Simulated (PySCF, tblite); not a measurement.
**C3H12B2Cl2N2: geometry, infrared bands and NMR shifts**

What infrared bands and NMR shifts should C3H12B2Cl2N2 (`CC(C)N[B@@H-]([NH3+])B(Cl)Cl`) show?

The runs use tblite 0.8.0 and PySCF 2.14.0, with density-fitted response routines of our own; the level of theory stands in each step. All values are computed, except where a source is named. Atoms count from 0, in the outputs and in this text.

## Step 1: The molecule as given

21 atoms, charge 0, multiplicity 1; geometry from: force field or distance geometry start.

Bonds of the start (Å): C0–C1 1.52, C1–C2 1.54, C1–N3 1.48, N3–B4 1.55, B4–N5 1.53, B4–B6 1.69, B6–Cl7 1.84, B6–Cl8 1.84, C0–H9 1.12, C0–H10 1.10, C0–H11 1.12, C1–H12 1.10, C2–H13 1.11, C2–H14 1.13, C2–H15 1.11, N3–H16 1.06, B4–H17 1.19, N5–H18 1.04, N5–H19 1.05, N5–H20 1.05.

## Step 2: Relaxing the molecule with GFN2-xTB

What the job is given:

```
{"job": {"kind": "relax", "xc": "GFN2-xTB", "basis": "xTB"}, "charge": 0, "multiplicity": 1}
C     -1.929000    -1.176600    -1.044700
C     -1.132700    -0.032900    -0.427700
C     -1.963300     0.691000     0.642900
N      0.107400    -0.589100     0.153900
B      1.275200     0.422400     0.239300
N      2.228400     0.057200     1.380700
B      2.106200     0.414400    -1.232600
Cl     2.856400    -1.148600    -1.854900
Cl     2.195900     1.938200    -2.251400
H     -2.228200    -1.921400    -0.267600
H     -1.334300    -1.683900    -1.825400
H     -2.861900    -0.778100    -1.519700
H     -0.895200     0.680600    -1.228200
H     -2.274000    -0.002300     1.447200
H     -2.889300     1.127100     0.172600
H     -1.401100     1.532500     1.099900
H     -0.087700    -0.978700     1.119000
H      0.862900     1.523000     0.418800
H      2.564700    -0.925200     1.286200
H      3.061200     0.704700     1.391500
H      1.729400     0.162700     2.299700
```

The run is started by

```bash
$ OMP_NUM_THREADS=1 python probes_run.py task.json out
```

This one command runs all jobs of the session in turn.

Output:

```text
step      E/eV     max force
  0    -815.86592    2.694
  1    -816.20364    1.321
  2    -816.33763    0.760
  3    -816.38063    0.515
  4    -816.40924    0.490
  5    -816.42899    0.450
  6    -816.44825    0.330
  7    -816.45972    0.285
  8    -816.46677    0.298
  9    -816.47171    0.210
 10    -816.47738    0.207
 11    -816.48219    0.211
 12    -816.48566    0.142
 13    -816.48863    0.141
 14    -816.49191    0.168
 15    -816.49580    0.186
 16    -816.50092    0.213
 17    -816.50752    0.223
 18    -816.51531    0.230
 19    -816.52330    0.196
 20    -816.53064    0.194
 21    -816.53734    0.201
 22    -816.54331    0.168
 23    -816.54824    0.144
 24    -816.55294    0.195
 25    -816.55817    0.207
 26    -816.56355    0.165
 27    -816.56872    0.145
 28    -816.57370    0.142
 29    -816.57881    0.202
 30    -816.58389    0.196
 31    -816.58792    0.124
 32    -816.59053    0.106
 33    -816.59193    0.214
 34    -816.59448    0.168
 35    -816.59734    0.095
 36    -816.60082    0.106
 37    -816.60324    0.137
 38    -816.60666    0.140
 39    -816.61136    0.155
 40    -816.61685    0.142
 41    -816.62058    0.154
 42    -816.62367    0.176
 43    -816.62689    0.151
 44    -816.63046    0.122
 45    -816.63344    0.116
 46    -816.63595    0.122
 47    -816.63857    0.144
 48    -816.64208    0.157
 49    -816.64585    0.130
 50    -816.64885    0.131
 51    -816.65048    0.120
 52    -816.65238    0.090
 53    -816.65436    0.093
 54    -816.65626    0.088
 55    -816.65773    0.095
 56    -816.65903    0.082
 57    -816.66014    0.067
 58    -816.66109    0.073
 59    -816.66188    0.069
 60    -816.66252    0.052
 61    -816.66300    0.057
 62    -816.66336    0.045
 63    -816.66369    0.041
 64    -816.66405    0.045
 65    -816.66438    0.036
 66    -816.66462    0.027
 67    -816.66480    0.028
 68    -816.66502    0.032
 69    -816.66532    0.040
 70    -816.66566    0.041
 71    -816.66596    0.036
 72    -816.66623    0.040
 73    -816.66655    0.048
 74    -816.66696    0.053
 75    -816.66739    0.041
 76    -816.66781    0.039
 77    -816.66827    0.051
 78    -816.66889    0.059
 79    -816.66966    0.063
 80    -816.67036    0.054
 81    -816.67093    0.051
 82    -816.67152    0.076
 83    -816.67247    0.097
 84    -816.67408    0.117
 85    -816.67596    0.115
 86    -816.67764    0.101
 87    -816.67932    0.156
 88    -816.68081    0.144
 89    -816.68359    0.125
 90    -816.68799    0.114
 91    -816.68974    0.253
 92    -816.69229    0.109
 93    -816.69448    0.128
 94    -816.69846    0.106
 95    -816.70022    0.112
 96    -816.70244    0.116
 97    -816.70384    0.108
 98    -816.70526    0.109
 99    -816.70681    0.121
100    -816.70875    0.111
101    -816.71181    0.138
102    -816.71489    0.128
103    -816.71789    0.144
104    -816.72193    0.128
105    -816.72381    0.303
106    -816.73128    0.132
107    -816.73800    0.204
108    -816.74894    0.324
109    -816.75964    0.276
110    -816.77231    0.286
111    -816.79024    0.260
112    -816.80686    0.264
113    -816.81367    0.377
114    -816.78837    1.375
115    -816.83158    0.233
116    -816.84146    0.197
117    -816.86234    0.521
118    -816.87592    0.315
119    -816.88583    0.219
120    -816.90236    0.268
121    -816.91664    0.277
122    -816.92878    0.240
123    -816.93565    0.223
124    -816.94297    0.328
125    -816.95047    0.178
126    -816.95569    0.222
127    -816.95510    0.381
128    -816.96510    0.180
129    -816.96775    0.172
130    -816.97136    0.124
131    -816.97417    0.134
132    -816.97577    0.090
133    -816.97737    0.082
134    -816.97906    0.086
135    -816.98135    0.096
136    -816.98399    0.179
137    -816.98670    0.120
138    -816.98920    0.102
139    -816.99127    0.096
140    -816.99277    0.096
141    -816.99434    0.099
142    -816.99600    0.088
143    -816.99787    0.080
144    -816.99954    0.080
145    -817.00101    0.102
146    -817.00240    0.088
147    -817.00385    0.074
148    -817.00515    0.089
149    -817.00604    0.067
150    -817.00654    0.048
151    -817.00686    0.034
152    -817.00718    0.049
153    -817.00752    0.057
154    -817.00781    0.048
155    -817.00805    0.036
156    -817.00824    0.026
157    -817.00838    0.025
158    -817.00848    0.017
159    -817.00854    0.013
160    -817.00859    0.018
161    -817.00863    0.019
162    -817.00868    0.015
163    -817.00873    0.013
164    -817.00877    0.012
165    -817.00881    0.012
166    -817.00884    0.012
167    -817.00886    0.011
168    -817.00888    0.010
169    -817.00891    0.014
170    -817.00894    0.014
171    -817.00897    0.013
172    -817.00901    0.015
173    -817.00904    0.017
174    -817.00908    0.018
175    -817.00913    0.018
176    -817.00919    0.014
177    -817.00924    0.013
178    -817.00930    0.023
179    -817.00939    0.028
180    -817.00950    0.029
181    -817.00964    0.025
182    -817.00977    0.023
183    -817.00989    0.022
184    -817.01000    0.022
185    -817.01012    0.023
186    -817.01030    0.032
187    -817.01055    0.035
188    -817.01089    0.046
189    -817.01135    0.066
190    -817.01174    0.066
191    -817.01236    0.067
192    -817.01283    0.069
193    -817.01332    0.047
194    -817.01364    0.043
195    -817.01391    0.076
196    -817.01414    0.073
197    -817.01437    0.047
198    -817.01460    0.048
199    -817.01474    0.029
200    -817.01491    0.036
201    -817.01504    0.023
202    -817.01511    0.016
203    -817.01516    0.021
204    -817.01521    0.016
205    -817.01526    0.014
206    -817.01535    0.017
207    -817.01539    0.018
208    -817.01546    0.016
209    -817.01552    0.018
210    -817.01561    0.020
211    -817.01572    0.020
212    -817.01577    0.044
213    -817.01591    0.027
214    -817.01599    0.027
215    -817.01616    0.025
216    -817.01621    0.022
217    -817.01627    0.018
218    -817.01637    0.014
219    -817.01641    0.014
220    -817.01647    0.011
221    -817.01650    0.011
222    -817.01653    0.012
223    -817.01656    0.016
224    -817.01659    0.015
225    -817.01663    0.014
226    -817.01666    0.013
227    -817.01670    0.015
228    -817.01675    0.017
229    -817.01680    0.020
230    -817.01686    0.021
231    -817.01691    0.017
232    -817.01695    0.015
233    -817.01700    0.016
234    -817.01704    0.013
235    -817.01707    0.010
236    -817.01708    0.006
```

The steps of the relaxation: (not every step is listed)

| step | energy from step 0 (eV) | largest force (eV/Å) |
| --- | --- | --- |
| 0 | 0.0000 | 2.6942 |
| 1 | -0.3377 | 1.3214 |
| 2 | -0.4717 | 0.7602 |
| 3 | -0.5147 | 0.5155 |
| 4 | -0.5433 | 0.4898 |
| 5 | -0.5631 | 0.4500 |
| 6 | -0.5823 | 0.3304 |
| 7 | -0.5938 | 0.2847 |
| 8 | -0.6009 | 0.2983 |
| 30 | -0.7180 | 0.1959 |
| 52 | -0.7865 | 0.0902 |
| 74 | -0.8010 | 0.0528 |
| 96 | -0.8365 | 0.1158 |
| 118 | -1.0100 | 0.3152 |
| 140 | -1.1268 | 0.0959 |
| 162 | -1.1428 | 0.0151 |
| 184 | -1.1441 | 0.0223 |
| 206 | -1.1494 | 0.0166 |
| 228 | -1.1508 | 0.0170 |
| 231 | -1.1510 | 0.0165 |
| 232 | -1.1510 | 0.0152 |
| 233 | -1.1511 | 0.0159 |
| 234 | -1.1511 | 0.0135 |
| 235 | -1.1512 | 0.0100 |
| 236 | -1.1512 | 0.0064 |

Close pairs (by a distance rule), those that changed most:

| bond | before (Å) | after (Å) | change (Å) |
| --- | --- | --- | --- |
| B4–N5 | 1.531 | 1.886 | +0.355 |
| N3–B4 | 1.547 | 1.435 | -0.113 |
| B6–Cl8 | 1.835 | 1.724 | -0.111 |
| B6–Cl7 | 1.842 | 1.756 | -0.086 |
| N3–H16 | 1.059 | 1.007 | -0.052 |
| N5–H19 | 1.055 | 1.011 | -0.044 |
| N5–H20 | 1.051 | 1.012 | -0.039 |
| C2–H14 | 1.126 | 1.087 | -0.039 |

The end geometry stands in the next job.

## Step 3: Infrared spectrum with GFN2-xTB

What the job is given:

```
{"job": {"kind": "ir", "xc": "GFN2-xTB", "basis": "xTB"}, "charge": 0, "multiplicity": 1}
C     -1.620970    -1.464427    -0.033456
C     -1.023136    -0.072923    -0.276888
C     -2.141112     0.971505    -0.380112
N     -0.081511     0.276567     0.759427
B      1.287165     0.673347     0.593664
N      2.257827    -0.938521     0.722796
B      1.759419     1.284451    -0.921179
Cl     2.902352     0.467874    -1.974983
Cl     1.204404     2.790274    -1.551218
H     -2.145340    -1.486024     0.920158
H     -0.838514    -2.220382    -0.015476
H     -2.326552    -1.718419    -0.820196
H     -0.472571    -0.088105    -1.224979
H     -2.709550     1.006463     0.547185
H     -2.818761     0.732476    -1.195918
H     -1.708937     1.952961    -0.557038
H     -0.509428     0.268532     1.671079
H      1.731602     1.233749     1.541242
H      2.724206    -1.076386    -0.167988
H      2.935693    -0.901543     1.471472
H      1.584795    -1.674527     0.891935
```

Output:

```text
mode    cm-1     km/mol
  1      -6.1      0.92
  2      25.8      2.59
  3      56.0      2.18
  4      73.1      0.36
  5      84.6      4.37
  6     137.5      9.40
  7     161.9     43.46
  8     191.5      3.94
  9     207.1     11.45
 10     214.4      2.03
 11     266.1      1.58
 12     287.5      3.63
 13     338.7      1.51
 14     356.8     46.76
 15     400.0     13.24
 16     432.9     29.34
 17     475.3     15.61
 18     487.4     70.20
 19     540.6     42.45
 20     608.4    114.16
 21     656.7     28.84
 22     687.7    102.24
 23     834.7     11.40
 24     868.2     48.92
 25     933.7      4.71
 26     936.4      2.86
 27     962.8      0.02
 28     968.6     59.19
 29    1026.2     15.33
 30    1123.5     79.21
 31    1132.3    214.54
 32    1153.5     20.01
 33    1171.2     42.96
 34    1232.5    139.97
 35    1285.2      1.74
 36    1310.1      9.25
 37    1393.8      6.18
 38    1405.6     97.22
 39    1407.3      0.60
 40    1489.2      1.06
 41    1493.7      3.16
 42    1497.9     11.60
 43    1501.6     19.81
 44    1502.2      9.92
 45    1506.3      4.52
 46    2466.6    152.74
 47    2914.2     70.94
 48    3020.4     21.18
 49    3025.3     28.41
 50    3028.1     81.10
 51    3033.5     19.56
 52    3041.2     48.29
 53    3048.1     32.08
 54    3392.2     37.04
 55    3462.8     28.19
 56    3465.1      7.67
 57    3491.9     13.74
```

Hardware: 1 thread of Arm Neoverse N1, shared host.

The strongest bands and the atoms that carry them (share of the mass-weighted mode):

| cm⁻¹ | km/mol | atoms |
| --- | --- | --- |
| 608 | 114.2 | H18 33 %, H20 32 %, N5 12 % |
| 688 | 102.2 | B6 76 % |
| 1124 | 79.2 | C1 36 %, H12 13 %, C2 12 % |
| 1132 | 214.5 | H18 30 %, H20 23 %, H19 21 %, N5 13 % |
| 1232 | 140.0 | N3 34 %, B4 28 %, H12 14 %, H16 11 % |
| 1406 | 97.2 | H16 40 %, H12 20 %, N3 19 %, C1 11 % |
| 2467 | 152.7 | H17 93 % |
| 3028 | 81.1 | H13 67 %, H9 23 % |

## Step 4: Nuclear shieldings: PBE0/pcSseg-1

The job, as its differences from that of step 3:

```diff
@@ -1,2 +1,2 @@
-{"job": {"kind": "ir", "xc": "GFN2-xTB", "basis": "xTB"}, "charge": 0, "multiplicity": 1}
+{"job": {"kind": "nmr", "xc": "PBE0", "basis": "pcSseg-1"}, "charge": 0, "multiplicity": 1}
 C     -1.620970    -1.464427    -0.033456
```

Method: GIAO PBE0/pcSseg-1 NMR shielding, non-relativistic, gas phase.

Output:

```text
coarse grid: 18248 points
cycle   1  E = -1200.4133685051  dE =  8.774e-01  |g| = 5.640e-01  |ddm| = 3.917e+00
cycle   2  E = -1200.3955315919  dE =  1.784e-02  |g| = 6.549e-01  |ddm| = 1.287e+00
cycle   3  E = -1200.4976727097  dE = -1.021e-01  |g| = 1.083e-01  |ddm| = 7.602e-01
cycle   4  E = -1200.5000623699  dE = -2.390e-03  |g| = 2.975e-02  |ddm| = 1.166e-01
cycle   5  E = -1200.5002333128  dE = -1.709e-04  |g| = 9.316e-03  |ddm| = 2.758e-02
cycle   6  E = -1200.5002531249  dE = -1.981e-05  |g| = 2.030e-03  |ddm| = 9.726e-03
cycle   7  E = -1200.5002538533  dE = -7.284e-07  |g| = 7.734e-04  |ddm| = 1.886e-03
final grid: 165984 points
cycle   8  E = -1200.5431916143  dE = -6.662e-05  |g| = 1.046e-02  |ddm| = 3.573e-02
cycle   9  E = -1200.5431801648  dE =  1.145e-05  |g| = 1.248e-02  |ddm| = 2.175e-02
cycle  10  E = -1200.5432168273  dE = -3.666e-05  |g| = 1.291e-03  |ddm| = 1.251e-02
cycle  11  E = -1200.5432171244  dE = -2.972e-07  |g| = 4.074e-04  |ddm| = 1.479e-03
cycle  12  E = -1200.5432171588  dE = -3.440e-08  |g| = 8.552e-05  |ddm| = 3.338e-04
cycle  13  E = -1200.5432171602  dE = -1.383e-09  |g| = 3.270e-05  |ddm| = 9.776e-05
cycle  14  E = -1200.5432171604  dE = -2.317e-10  |g| = 7.675e-06  |ddm| = 2.877e-05
converged SCF energy = -1200.5432171604

GIAO shielding tensors (ppm)
atom      isotropic    diamagn.    paramagn.     s11        s22        s33       span
  0 C      155.006     247.780     -92.774    132.811    146.986    185.220     52.409
  1 C      129.817     242.426    -112.609    114.061    119.065    156.325     42.264
  2 C      156.961     246.788     -89.827    137.504    148.232    185.148     47.644
  3 N      179.429     322.151    -142.722    157.069    183.511    197.706     40.637
  4 B      101.733     189.239     -87.506     77.839    107.776    119.584     41.745
  5 N      204.693     319.674    -114.982    157.623    222.604    233.851     76.227
  6 B       20.439     193.604    -173.166    -69.382     38.688     92.010    161.393
  7 Cl     623.932    1149.060    -525.128    275.822    703.118    892.856    617.034
  8 Cl     625.953    1148.739    -522.786    286.223    659.945    931.692    645.469
  9 H       30.851      31.041      -0.191     28.277     28.865     35.411      7.134
 10 H       30.781      31.499      -0.718     26.607     30.040     35.695      9.088
 11 H       30.515      30.103       0.413     26.169     27.976     37.402     11.234
 12 H       29.281      33.134      -3.853     26.798     28.507     32.539      5.741
 13 H       30.952      30.508       0.444     28.131     29.124     35.601      7.470
 14 H       30.716      29.767       0.949     26.637     27.905     37.606     10.969
 15 H       29.950      30.396      -0.446     24.869     30.033     34.949     10.080
 16 H       30.972      35.404      -4.433     24.200     31.732     36.982     12.782
 17 H       28.155      30.472      -2.317     25.250     29.432     29.783      4.534
 18 H       27.264      31.370      -4.106     19.396     24.756     37.640     18.244
 19 H       29.404      29.789      -0.385     24.643     25.052     38.518     13.875
 20 H       30.974      32.188      -1.213     26.039     28.645     38.240     12.201
```

Wall time 96 s (1 thread of Arm Neoverse N1, shared host); peak memory 1.1 GiB.

Shifts follow as δ = σ(reference) − σ, with reference shieldings (ppm) from runs at the same level and on the same kind of geometry: ¹H TMS 31.72, ¹³C TMS 186.9, ¹⁵N NH3 267.7, ¹¹B BF3·OEt2 100.1, ³⁵Cl HCl 950. The references are single molecules in the gas phase, so shifts against H2O, NH3, PH3, H3PO4 or CFCl3 are not on the usual liquid scales and can be off by tens of ppm. Atoms listed in one row are averaged.

| atoms | environment | σ (ppm) | δ (ppm) | δ scaled to CDCl3 |
| --- | --- | --- | --- | --- |
| C1 | sp3 CH bonded to N | 129.8 | 57.1 | 53.8 |
| C0 | methyl carbon | 155.0 | 31.9 | 29.2 |
| C2 | methyl carbon | 157.0 | 30.0 | 27.3 |
| H17 | hydrogen on a boron bonded to B, 2 N | 28.16 | 3.56 | – |
| H18, H19, H20 | hydrogen on a donor nitrogen of a Lewis adduct | 29.21 | 2.50 | – |
| H12 | hydrogen on an sp3 CH bonded to N | 29.28 | 2.44 | 2.40 |
| H13, H14, H15 | hydrogen on a methyl carbon | 30.54 | 1.18 | 1.22 |
| H9, H10, H11 | hydrogen on a methyl carbon | 30.72 | 1.00 | 1.05 |
| H16 | hydrogen on a nitrogen bonded to C, B | 30.97 | 0.75 | – |
| N3 | nitrogen bonded to C, B, H | 179.4 | 88.3 | – |
| N5 | donor nitrogen of a Lewis adduct | 204.7 | 63.0 | – |
| B6 | boron bonded to B, 2 Cl | 20.4 | 79.6 | – |
| B4 | boron bonded to B, 2 N, H | 101.7 | -1.7 | – |
| Cl7, Cl8 | chlorine bonded to B | 625 | 325 | – |

The scaled column applies a straight-line fit of computed shieldings to shifts measured in CDCl3, with any fitted terms for Cl, Br or S neighbours (root-mean-square error 0.16 ppm for H, 1.9 ppm for C).

The run also stored atomic charges by several schemes (e):

| atoms | Mulliken | IAO | Hirshfeld | ESP fit |
| --- | --- | --- | --- | --- |
| C0 | -0.20 | -0.42 | -0.13 | -0.67 |
| C1 | -0.19 | 0.02 | 0.03 | 0.65 |
| C2 | -0.20 | -0.43 | -0.13 | -0.64 |
| N3 | -0.54 | -0.44 | -0.21 | -0.96 |
| B4 | 0.24 | -0.12 | -0.01 | 0.55 |
| N5 | -0.41 | -0.52 | -0.14 | -0.52 |
| B6 | 0.18 | 0.04 | 0.09 | -0.01 |
| Cl7, Cl8 | -0.21 | -0.06 | -0.07 | -0.11 |

Mayer bond orders: C0–C1 1.03, C1–C2 1.04, C1–N3 0.95, N3–B4 1.10, B4–N5 0.38, B4–B6 0.96, B6–Cl7 1.04, B6–Cl8 1.16.

## Step 5: Outcome

| quantity | value |
| --- | --- |
| strongest single infrared mode (GFN2-xTB) | 1132 cm⁻¹, 215 km/mol |
| zero-point energy (GFN2-xTB) | 103.2 kcal/mol |
| ¹³C shifts against TMS (PBE0/pcSseg-1) | 57.1, 31.9, 30.0 ppm |
| ¹H shifts against TMS (PBE0/pcSseg-1, means over atoms taken as alike) | 3.56, 2.50, 2.44, 1.18, 1.00, 0.75 ppm |
| ¹⁵N shifts against NH3 (PBE0/pcSseg-1) | 88.3, 63.0 ppm |
| ¹¹B shifts against BF3·OEt2 (PBE0/pcSseg-1) | 79.6, -1.7 ppm |
| ³⁵Cl shifts against HCl (PBE0/pcSseg-1, means over atoms taken as alike) | 325 ppm |

In words: Over 236 steps the energy fell by 1.151 eV; of the close pairs, B4–N5 changed most, 1.531 to 1.886 Å. The lowest mode is slightly imaginary (6i cm⁻¹), a soft motion within the noise of the Hessian, so the minimum is not strictly shown. The strongest single mode, at 1132 cm⁻¹, moves mainly H18, H20 and H19. GFN2-xTB is a fitted tight-binding method: band positions and strengths are rough. Its intensities can rank the bands wrongly. C1 (sp3 CH bonded to N) lies farthest downfield among carbon, at 57.1 ppm; deshielded by the electronegative neighbour. At PBE0/pcSseg-1: Shielding is most anisotropic at Cl7, Cl8 (span 631 ppm, paramagnetic term -524 ppm).
